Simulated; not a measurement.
**PPd3: one candidate structure**

Where does PPd3 go from the start given, random cell with space group P6mm (No. 183)?

Program: an electronic-structure code. Level of theory: DFT PBE, scalar-relativistic, plane waves, PAW. These are calculated values, not measurements.

## (1) Starting point

Symmetry: P6mm, No. 183, hexagonal system. Conventional cell: a = 3.837 Å, b = 3.837 Å, c = 5.432 Å, α = 90.00°, β = 90.00°, γ = 120.00°. Around P (site symmetry 6mm) lie 12 Pd at 3.13 to 3.52 Å. Pd (site symmetry 2mm) has 4 Pd at 1.92 Å as nearest neighbours.

Coordinates:

```cif
data_structure
_symmetry_space_group_name_H-M 'P 1'
_symmetry_Int_Tables_number 1
_cell_length_a 3.8375
_cell_length_b 3.8375
_cell_length_c 5.4322
_cell_angle_alpha 90.000
_cell_angle_beta 90.000
_cell_angle_gamma 120.000
_cell_volume 69.28
loop_
_atom_site_label
_atom_site_type_symbol
_atom_site_fract_x
_atom_site_fract_y
_atom_site_fract_z
_atom_site_occupancy
P1 P 0.00000 0.00000 0.45614 1
Pd1 Pd 0.50000 0.00000 0.00000 1
Pd2 Pd 0.00000 0.50000 0.00000 1
Pd3 Pd 0.50000 0.50000 0.00000 1
```

## (2) A loose first relaxation

input.yaml

```yaml
crystal:
  lattice:
    - [3.8374980546, 0.0, 0.0]
    - [-1.9187490273, 3.3233708023, 0.0]
    - [0.0, 0.0, 5.4322461415]
  atoms:
    - { symbol: P, position: [0.0, 0.0, 0.45614497] }
    - { symbol: Pd, position: [0.5, 0.0, 0.0] }
    - { symbol: Pd, position: [0.0, 0.5, 0.0] }
    - { symbol: Pd, position: [0.5, 0.5, 0.0] }
basis:
  ecutwfc: 420
kpoints:
  mp_grid: { grid: [6, 6, 4] }
hamiltonian:
  xc: pbe
scf:
  occupations: { method: gaussian, width: 0.1 }
  lower_state_search: "off"
output:
  forces: true
  stress: true
  eigenvalues: true
relax:
  adjacent_minimum: "off"
  f_tol: 0.04
  max_steps: 70
  cell: { stress_tol: 0.4 }
```

Launch:

```
> dft run input.yaml --threads 1 --pin off --max-ram 2560MiB --backend cpu --events-out ev --progress --plain --runs-dir out
```

Log:

```text
Warning: RAYON_NUM_THREADS=1 ignored (pool sized by the plan → 1); use --threads N
Engine: dft, x86_64-unknown-linux-gnu
Pseudopotentials: kind: paw
Pseudopotential: P, paw, valence charge 5, recommended cutoff 420 eV (normal), P.paw
Pseudopotential: Pd, paw, valence charge 18, recommended cutoff 420 eV (normal), Pd.paw
Functional definition: PBE
  parameter kappa = 0.804
  parameter beta = 0.06672455060314922
  exchange = pbe_x(kappa = kappa, mu = beta*pi^2/3)
  correlation = pbe_c(beta = beta)
Crystal: 4 atoms, lattice volume = 69.280 Å³
Basis set: ecut = 420 eV, 1327 PW (Γ), exchange–correlation on 54×54×80 points (8 copies of the dense FFT grid, shifted against one another)
Bands: 36, of which v1, the nominal top of the filled ones, is band 30 counted from 1 (29 counted from 0)
Symmetry: 12 space group operations
Space group: P6mm (ITA 183), of the structure as read, at distance tolerance 4.1e-5 Å
k-points: 21 of 144 (time reversal used)
Non-local potential: P, projectors of the file, l = 0: 2, l = 1: 2, l = 2: 2
Non-local potential: Pd, projectors of the file, l = 0: 2, l = 1: 2, l = 2: 2, l = 3: 1
PAW form: soft (Blöchl's): semilocal exchange-correlation on the pseudo side does not see the compensation charge
PAW one-centre angular grid: P, 110 points (default); XC on 64 Gauss nodes
PAW one-centre angular grid: Pd, 590 points (default); XC on 64 Gauss nodes
Initial density: superposition of atomic densities (neutral atoms: chi_scale 0, normalization atom), corrected by the library's trained network
Initial wavefunctions: pseudopotential atomic-orbital guess
Functional: x = pbe(κ = 0.804, μ = 0.2195149727645171), c = pbe(β = 0.06672455060314922)
SCF iter   1: F=—  HF=-21644.010437 eV  |F-HF|=—  |Δ(HF+E_count)|=         —  Δρ=3.11e-2  dr2=1.11e0  ethr=1.77e-3  ⟨swp⟩=6.5  Hψ=3315  notcnv=0  defer=3
preconditioner: auto → LDOS  [metal: Δε(μ)=0.042 eV  Ē_g=9.172 eV  σ=0.100 eV  W_gap=0.23  n_scr=22 (ndim 8)  ℏωp=26.4 eV  f_vac=0.047  D(μ)=4.80/eV (n_scr^D=54)  β→1.0]
SCF iter   2: F=—  HF=-21643.925221 eV  |F-HF|=—  |Δ(HF+E_count)|=   8.52e-2  Δρ=1.19e-2  dr2=9.18e-2  ethr=1.77e-3  ⟨swp⟩=2.0  Hψ=1029  notcnv=0  defer=26
SCF iter   3: F=—  HF=-21643.907018 eV  |F-HF|=—  |Δ(HF+E_count)|=   1.82e-2  Δρ=7.29e-3  dr2=3.74e-2  ethr=1.56e-4  ⟨swp⟩=2.0  Hψ=1365  notcnv=0  defer=27
SCF iter   4: F=—  HF=-21643.901915 eV  |F-HF|=—  |Δ(HF+E_count)|=   5.10e-3  Δρ=2.04e-3  dr2=2.68e-3  ethr=6.34e-5  ⟨swp⟩=2.4  Hψ=1181  notcnv=0  defer=27
SCF iter   5: F=—  HF=-21643.901608 eV  |F-HF|=—  |Δ(HF+E_count)|=   3.07e-4  Δρ=4.10e-4  dr2=1.48e-4  ethr=4.55e-6  ⟨swp⟩=2.0  Hψ=1027  notcnv=0  defer=27
SCF iter   6: F=—  HF=-21643.901580 eV  |F-HF|=—  |Δ(HF+E_count)|=   2.85e-5  Δρ=1.69e-4  dr2=3.22e-5  ethr=2.51e-7  ⟨swp⟩=2.0  Hψ=1103  notcnv=0  defer=27
SCF iter   7: F=—  HF=-21643.901581 eV  |F-HF|=—  |Δ(HF+E_count)|=   9.43e-7  Δρ=4.77e-5  dr2=1.89e-6  ethr=5.45e-8  ⟨swp⟩=1.4  Hψ=758  notcnv=0  defer=27
SCF iter   8: F=—  HF=-21643.901581 eV  |F-HF|=—  |Δ(HF+E_count)|=   8.09e-7  Δρ=1.19e-5  dr2=1.30e-7  ethr=3.20e-9  ⟨swp⟩=2.0  Hψ=1048  notcnv=0  defer=27
SCF iter   9: F=-21643.901581 eV  HF=-21643.901581 eV  |F-HF|=1.88e-9  |Δ(HF+E_count)|=   3.49e-8  Δρ=2.50e-6  dr2=4.74e-9  ethr=1.69e-10  ⟨swp⟩=10.4  Hψ=3147  notcnv=0
SCF 1 converged in 9 iterations: F = -21643.901581 eV  dr2 = 4.74e-9
relax step   1: F+E_penalty+E_count = -21643.90158139 eV  Δ(F+E_penalty+E_count) = +0.000e0 eV  max|allowed force component| = 5.166e-1 eV/Å  Δτ_max = 0.0000 Å  P = +178.804 GPa  Ω = 69.280 Å³  (9 SCF iters, dr2 threshold 1.00e-7 eV, accepted)
[... from here on, the SCF cycles and remarks between the steps are left out ...]
relax step   2: F+E_penalty+E_count = -21653.38413996 eV  Δ(F+E_penalty+E_count) = -9.483e0 eV  max|allowed force component| = 9.300e-1 eV/Å  Δτ_max = 0.0047 Å  P = +109.882 GPa  Ω = 76.000 Å³  energy of the carried Pulay correction = -1.012e-2 eV  (8 SCF iters, dr2 threshold 4.00e-7 eV, accepted)
relax step   3: F+E_penalty+E_count = -21659.74266646 eV  Δ(F+E_penalty+E_count) = -6.359e0 eV  max|allowed force component| = 1.442e0 eV/Å  Δτ_max = 0.0262 Å  P = +64.884 GPa  Ω = 82.469 Å³  energy of the carried Pulay correction = -1.902e-2 eV  (7 SCF iters, dr2 threshold 4.00e-7 eV, accepted)
relax step   4: F+E_penalty+E_count = -21663.85782553 eV  Δ(F+E_penalty+E_count) = -4.115e0 eV  max|allowed force component| = 2.033e0 eV/Å  Δτ_max = 0.0591 Å  P = +35.209 GPa  Ω = 88.057 Å³  energy of the carried Pulay correction = -2.612e-2 eV  (7 SCF iters, dr2 threshold 4.00e-7 eV, accepted)
relax step   5: F+E_penalty+E_count = -21666.79541907 eV  Δ(F+E_penalty+E_count) = -2.938e0 eV  max|allowed force component| = 2.712e0 eV/Å  Δτ_max = 0.1438 Å  P = +14.025 GPa  Ω = 91.496 Å³  energy of the carried Pulay correction = -3.025e-2 eV  (7 SCF iters, dr2 threshold 4.00e-7 eV, accepted)
relax step   6: F+E_penalty+E_count = -21668.43386287 eV  Δ(F+E_penalty+E_count) = -1.638e0 eV  max|allowed force component| = 2.951e0 eV/Å  Δτ_max = 0.1956 Å  P = +4.306 GPa  Ω = 91.662 Å³  energy of the carried Pulay correction = -3.045e-2 eV  (7 SCF iters, dr2 threshold 4.00e-7 eV, accepted)
relax step   7: F+E_penalty+E_count = -21669.40240657 eV  Δ(F+E_penalty+E_count) = -9.685e-1 eV  max|allowed force component| = 2.425e0 eV/Å  Δτ_max = 0.1929 Å  P = +0.646 GPa  Ω = 90.515 Å³  energy of the carried Pulay correction = -2.909e-2 eV  (7 SCF iters, dr2 threshold 4.00e-7 eV, accepted)
relax step   8: F+E_penalty+E_count = -21670.01140774 eV  Δ(F+E_penalty+E_count) = -6.090e-1 eV  max|allowed force component| = 1.387e0 eV/Å  Δτ_max = 0.1965 Å  P = -0.480 GPa  Ω = 88.543 Å³  energy of the carried Pulay correction = -2.672e-2 eV  (7 SCF iters, dr2 threshold 4.00e-7 eV, accepted)
relax step   9: F+E_penalty+E_count = -21670.37320019 eV  Δ(F+E_penalty+E_count) = -3.618e-1 eV  max|allowed force component| = 7.798e-1 eV/Å  Δτ_max = 0.2000 Å  P = -2.624 GPa  Ω = 85.569 Å³  energy of the carried Pulay correction = -2.302e-2 eV  (8 SCF iters, dr2 threshold 4.00e-7 eV, accepted)
relax step  10: F+E_penalty+E_count = -21670.60108144 eV  Δ(F+E_penalty+E_count) = -2.279e-1 eV  max|allowed force component| = 8.235e-1 eV/Å  Δτ_max = 0.0922 Å  P = -1.677 GPa  Ω = 80.511 Å³  energy of the carried Pulay correction = -1.640e-2 eV  (8 SCF iters, dr2 threshold 4.00e-7 eV, accepted)
relax step  11: F+E_penalty+E_count = -21670.84328407 eV  Δ(F+E_penalty+E_count) = -2.422e-1 eV  max|allowed force component| = 8.458e-1 eV/Å  Δτ_max = 0.0942 Å  P = -1.504 GPa  Ω = 75.571 Å³  energy of the carried Pulay correction = -9.501e-3 eV  (8 SCF iters, dr2 threshold 4.00e-7 eV, accepted)
relax step  12: F+E_penalty+E_count = -21671.14072302 eV  Δ(F+E_penalty+E_count) = -2.974e-1 eV  max|allowed force component| = 6.726e-1 eV/Å  Δτ_max = 0.1232 Å  P = -1.530 GPa  Ω = 70.499 Å³  energy of the carried Pulay correction = -1.907e-3 eV  (7 SCF iters, dr2 threshold 4.00e-7 eV, accepted)
relax step  13: F+E_penalty+E_count = -21671.51650101 eV  Δ(F+E_penalty+E_count) = -3.758e-1 eV  max|allowed force component| = 5.839e-1 eV/Å  Δτ_max = 0.0776 Å  P = -0.893 GPa  Ω = 65.344 Å³  energy of the carried Pulay correction = +6.395e-3 eV  (7 SCF iters, dr2 threshold 4.00e-7 eV, accepted)
relax step  14: F+E_penalty+E_count = -21671.90343437 eV  Δ(F+E_penalty+E_count) = -3.869e-1 eV  max|allowed force component| = 4.560e-1 eV/Å  Δτ_max = 0.0367 Å  P = +0.361 GPa  Ω = 60.288 Å³  energy of the carried Pulay correction = +1.518e-2 eV  (7 SCF iters, dr2 threshold 4.00e-7 eV, accepted)
relax step  15: F+E_penalty+E_count = -21671.92247205 eV  Δ(F+E_penalty+E_count) = -1.904e-2 eV  max|allowed force component| = 4.974e-1 eV/Å  Δτ_max = 0.0381 Å  P = +6.033 GPa  Ω = 55.344 Å³  energy of the carried Pulay correction = +2.447e-2 eV  (6 SCF iters, dr2 threshold 4.00e-7 eV, accepted)
relax step  16: F+E_penalty+E_count = -21672.01598481 eV  Δ(F+E_penalty+E_count) = -9.351e-2 eV  max|allowed force component| = 3.779e-1 eV/Å  Δτ_max = 0.0478 Å  P = -2.837 GPa  Ω = 58.764 Å³  energy of the carried Pulay correction = +1.797e-2 eV  (6 SCF iters, dr2 threshold 4.00e-7 eV, accepted)
relax step  17: F+E_penalty+E_count = -21672.00474175 eV  Δ(F+E_penalty+E_count) = +1.124e-2 eV  max|allowed force component| = 1.878e-1 eV/Å  Δτ_max = 0.1488 Å  P = +8.851 GPa  Ω = 57.371 Å³  energy of the carried Pulay correction = +2.057e-2 eV  (6 SCF iters, dr2 threshold 4.00e-7 eV, rejected (line search))
relax step  18: F+E_penalty+E_count = -21672.04038022 eV  Δ(F+E_penalty+E_count) = -2.440e-2 eV  max|allowed force component| = 2.929e-1 eV/Å  Δτ_max = 0.0726 Å  P = +0.021 GPa  Ω = 58.054 Å³  energy of the carried Pulay correction = +1.929e-2 eV  (8 SCF iters, accepted)
relax step  19: F+E_penalty+E_count = -21672.05671741 eV  Δ(F+E_penalty+E_count) = -1.634e-2 eV  max|allowed force component| = 1.789e-1 eV/Å  Δτ_max = 0.1000 Å  P = -0.108 GPa  Ω = 58.008 Å³  energy of the carried Pulay correction = +1.937e-2 eV  (6 SCF iters, dr2 threshold 4.00e-7 eV, accepted)
relax step  20: F+E_penalty+E_count = -21672.06621848 eV  Δ(F+E_penalty+E_count) = -9.501e-3 eV  max|allowed force component| = 2.835e-2 eV/Å  Δτ_max = 0.1322 Å  P = +0.007 GPa  Ω = 57.924 Å³  energy of the carried Pulay correction = +1.953e-2 eV  (6 SCF iters, dr2 threshold 4.00e-7 eV, accepted)
relax step  21: F+E_penalty+E_count = -21673.34805281 eV  Δ(F+E_penalty+E_count) = -1.282e0 eV  max|allowed force component| = 2.919e-2 eV/Å  Δτ_max = 0.0000 Å  P = +24.134 GPa  Ω = 57.924 Å³  stress off target by 3.62e1 GPa  SCF on the basis re-selected at this cell (its energy is not comparable with the rows above)  (8 SCF iters)
relax step  22: F+E_penalty+E_count = -21673.80876052 eV  Δ(F+E_penalty+E_count) = -4.607e-1 eV  max|allowed force component| = 3.256e-2 eV/Å  Δτ_max = 0.0496 Å  P = +11.533 GPa  Ω = 60.386 Å³  energy of the carried Pulay correction = -1.412e-3 eV  (6 SCF iters, dr2 threshold 4.00e-7 eV, accepted)
relax step  23: F+E_penalty+E_count = -21674.02762718 eV  Δ(F+E_penalty+E_count) = -2.189e-1 eV  max|allowed force component| = 6.972e-3 eV/Å  Δτ_max = 0.0292 Å  P = +3.380 GPa  Ω = 62.110 Å³  energy of the carried Pulay correction = -2.578e-3 eV  (7 SCF iters, dr2 threshold 4.00e-7 eV, accepted)
relax step  24: F+E_penalty+E_count = -21674.04406344 eV  Δ(F+E_penalty+E_count) = -1.644e-2 eV  max|allowed force component| = 4.393e-4 eV/Å  Δτ_max = 0.0049 Å  P = -0.573 GPa  Ω = 63.515 Å³  energy of the carried Pulay correction = -3.322e-3 eV  (6 SCF iters, dr2 threshold 4.00e-7 eV, accepted)
relax step  25: F+E_penalty+E_count = -21674.04475677 eV  Δ(F+E_penalty+E_count) = -6.933e-4 eV  max|allowed force component| = 1.809e-4 eV/Å  Δτ_max = 0.0004 Å  P = +0.009 GPa  Ω = 63.294 Å³  energy of the carried Pulay correction = -3.205e-3 eV  (6 SCF iters, dr2 threshold 4.00e-7 eV, accepted)
relax step  26: F+E_penalty+E_count = -21674.04761294 eV  Δ(F+E_penalty+E_count) = -2.856e-3 eV  max|allowed force component| = 1.808e-4 eV/Å  Δτ_max = 0.0000 Å  P = +0.049 GPa  Ω = 63.294 Å³  stress off target by 6.91e-2 GPa  SCF on the basis re-selected at this cell (its energy is not comparable with the rows above)  (6 SCF iters)
basis re-selected at this cell: Δ(F+E_penalty+E_count) = -2.856e-3 eV, ΔP = +0.040 GPa vs the last step (what re-selecting the basis moved, of the pressure what is left beyond the Pulay correction that the steps carried, after the strain that the cell walked since its last selection, with what the two solves' SCF thresholds leave and, on support functions, any second-order correction that the steps lacked; it is no measure of the basis error at this ecutwfc). The dense FFT grid was sized anew with the basis: this SCF ran on 36×36×18 points, the steps before it on 36×36×20, so part of this shift can come from that change (see relax.cell in the input reference). This SCF's stress stands 6.91e-2 GPa from its target on what of the cell is left free (relax.cell.stress_tol is 4.00e-1 GPa) and its largest allowed force component is 1.81e-4 eV/Å (relax.f_tol is 4.00e-2 eV/Å): within both
SCF converged after 6 iterations
Free energy (F): -21674.047613 eV
Harris-Foulkes:  -21674.047613 eV  (|F-HF|=7.28e-12)
Internal energy: -21674.025886 eV  (E = F + TS)
E sigma→0 (E₀):  -21674.036749 eV
Entropy (-TS):   -0.021727 eV (-5.432 meV/atom)
Fermi energy:    16.356636 eV
--- Per-component energies (eV) ---
  E_band       = -569.060056
  E_kinetic    = 1612.250289
  E_local      = -6922.378291  (includes V_loc(G=0)·N_el)
  E_nonlocal   = 683.833716
  E_hartree    = 2875.018210
  E_xc         = -567.351774
  E_vxc        = -695.549040  (∫ρ·V_xc dr)
  E_paw        = -11820.571269  (= ΣΔE_a)
  E_vpaw       = -997.253845  (= ΣTr[D̂ρ^β])
  E_aug_tail   = 0.000557  (compensation charges beyond the density's cutoff)
  E_ewald      = -7534.827324
  E_smearing   = -0.021727  (= −TS)
  E_closure    = 0.000000  (closes the sum)
  Σ components = -21674.047613   (vs F -21674.047613, Δ=0.00e0)
--- Forces (eV/Å), atoms counted from 1 ---
  atom   1  P      0.00000000     0.00000000    -0.00018083
  atom   2  Pd    -0.00000000    -0.00000000     0.00006026
  atom   3  Pd    -0.00000000     0.00000000     0.00006026
  atom   4  Pd     0.00000000    -0.00000000     0.00006026
  max |Σ_I F_I| component: 4.96e-8 eV/Å
--- Stress (GPa, compression-positive) ---
        0.069050       0.000000      -0.000000
        0.000000       0.069050       0.000000
       -0.000000       0.000000       0.010243
  P = ⅓ Tr σ = 0.0494 GPa (0.494 kbar)
--- Band table (eV; the first three rows and the last of 21) ---
  k-point 0: bands = ["-68.1802", "-68.1258", "-68.1258", "-34.1943", "-34.1084", "-34.1084", "-33.8785", "-33.7159", "-33.7159", "-33.6182", "-33.5706", "-33.5706", "3.7322", "10.1793", "11.3440", "11.3440", "11.3689", "12.3909", "12.3909", "12.4189", "12.4189", "13.8320", "14.3071", "14.3071", "14.3620", "14.3620", "15.1877", "15.4566", "15.8008", "15.8008", "16.4543", "17.3056", "21.1700", "21.6615", "21.6615", "25.8892"]
[... 3 lines left out ...]
--- Relaxed structure (24 steps of the walk, 23 accepted, 2 SCFs on fresh bases) ---
  F+E_penalty+E_count = -21674.04761294 eV   max|allowed force component| = 1.808e-4 eV/Å   (the final SCF, on the basis selected at the relaxed cell)
  cell:  # Å, volume = 63.2935 Å³
    - [5.229947165387128, -5.153096877957031e-17, -1.68703642996709e-33]
    - [-2.614973582693564, 4.529267105675668, 6.973293711674538e-33]
    - [-2.388117728480404e-33, 1.001948060304667e-32, 2.671985013378206]
  atoms:
    - { symbol: P, position: [-7.63283779012659e-35, 2.1429833936373265e-35, 0.11405765898901961] }
    - { symbol: Pd, position: [0.49999999999999994, -2.522510520467966e-34, 0.11402910367032677] }
    - { symbol: Pd, position: [-7.405713691230485e-35, 0.49999999999999994, 0.11402910367032677] }
    - { symbol: Pd, position: [0.49999999999999994, 0.49999999999999994, 0.11402910367032677] }
```

Wall time 2.5 min (1 thread of Intel Xeon Platinum 8259CL at 2.50GHz (Skylake/Cascade Lake), shared host); peak memory 0.43 GiB.

The steps of the relaxation:

| step | E - E(step 1) (eV/cell) | largest force component (eV/Å) | pressure (GPa) | volume (Å³) |
| --- | --- | --- | --- | --- |
| 1 | 0.0000 | 0.5166 | 178.80 | 69.28 |
| 2 | -9.4826 | 0.9300 | 109.88 | 76.00 |
| 3 | -15.8411 | 1.4417 | 64.88 | 82.47 |
| 4 | -19.9562 | 2.0325 | 35.21 | 88.06 |
| 5 | -22.8938 | 2.7120 | 14.03 | 91.50 |
| 6 | -24.5323 | 2.9506 | 4.31 | 91.66 |
| 7 | -25.5008 | 2.4249 | 0.65 | 90.51 |
| 8 | -26.1098 | 1.3870 | -0.48 | 88.54 |
| 9 | -26.4716 | 0.7798 | -2.62 | 85.57 |
| 10 | -26.6995 | 0.8235 | -1.68 | 80.51 |
| 11 | -26.9417 | 0.8458 | -1.50 | 75.57 |
| 12 | -27.2391 | 0.6726 | -1.53 | 70.50 |
| 13 | -27.6149 | 0.5839 | -0.89 | 65.34 |
| 14 | -28.0019 | 0.4560 | 0.36 | 60.29 |
| 15 | -28.0209 | 0.4974 | 6.03 | 55.34 |
| 16 | -28.1144 | 0.3779 | -2.84 | 58.76 |
| 17 | -28.1032 | 0.1878 | 8.85 | 57.37 |
| 18 | -28.1388 | 0.2929 | 0.02 | 58.05 |
| 19 | -28.1551 | 0.1789 | -0.11 | 58.01 |
| 20 | -28.1646 | 0.0284 | 0.01 | 57.92 |
| 21 | -29.4465 | 0.0292 | 24.13 | 57.92 |
| 22 | -29.9072 | 0.0326 | 11.53 | 60.39 |
| 23 | -30.1260 | 0.0070 | 3.38 | 62.11 |
| 24 | -30.1425 | 0.0004 | -0.57 | 63.51 |
| 25 | -30.1432 | 0.0002 | 0.01 | 63.29 |
| 26 | -30.1460 | 0.0002 | 0.05 | 63.29 |

Step 1 is the start. Steps 21, 26 each repeat the geometry before them on a plane-wave basis chosen anew, so the energy can jump there without any move. Step 17 was tried and not accepted.

|  | before | after | change |
| --- | --- | --- | --- |
| a (Å) | 3.837 | 5.230 | +36.3 % |
| b (Å) | 3.837 | 5.230 | +36.3 % |
| c (Å) | 5.432 | 2.672 | -50.8 % |
| volume (Å³/atom) | 17.32 | 15.82 | -8.6 % |
| shortest distance (Å) | 1.919 | 2.615 | +36.3 % |
| space group (0.01 Å) | P6mm | P6/mmm | changed |

(Continued in part 2 of 4.)
